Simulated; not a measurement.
Crystal: GdO.

```
Gd O
1.0
     2.80181    0.00000    0.00000
     0.00000    2.80181    0.00000
     0.00000    0.00000    2.80181
Gd O
1 1
Direct
  0.00000 0.00000 0.00000
  0.50000 0.50000 0.50000
```

The cell comes from a database or a generator and needn't be the stable form of this composition.

Program: an electronic-structure code. Alike in all runs: spin collinear, ferromagnetic start; cell as given; k mesh 9 × 9 × 9; smearing fermi-dirac 0.05 eV.

Task: Order these runs on this cell by their pressure, lowest first.
A. level r2SCAN+U; potentials or basis built-in PAW; U Gd f U = 8 eV; cutoff (eV) 500; hubbard projectors ortho-atomic (the default); double counting fll (the default)
B. level PBE; potentials or basis built-in PAW earlier set; cutoff (eV) 930; points for each segment of the path 14
C. level PBE; potentials or basis SSSP efficiency PAW; cutoff (eV) 680; points for each segment of the path 14
D. level r2SCAN+U; potentials or basis built-in PAW; U Gd f U = 3 eV; cutoff (eV) 500; hubbard projectors ortho-atomic (the default); double counting fll (the default)

Result: B (47.9 GPa), C (50.5 GPa), D (52.2 GPa), A (54.5 GPa).

Caveats: the pressure on the cell as given is tens of GPa; a cell with one magnetic atom can't hold antiferromagnetic order, which such compounds often take; the magnetic or orbital state may not be the lowest (some runs); the PAW data sets come from PBE, with cores solved anew for the run's functional, which leaves a small shift of forces and pressure (some runs).

Cost: 4 timed runs behind this (inputs of 2 atoms) took 3.8 to 8.1 s of wall time each, on 2 threads of Arm Neoverse V2. Launch command: `dft run input.yaml --threads 2 --pin off --max-ram 5632MiB --backend cpu --events-out ev --progress --plain --runs-dir out`. The hosts were shared with other jobs. The program was a development build.
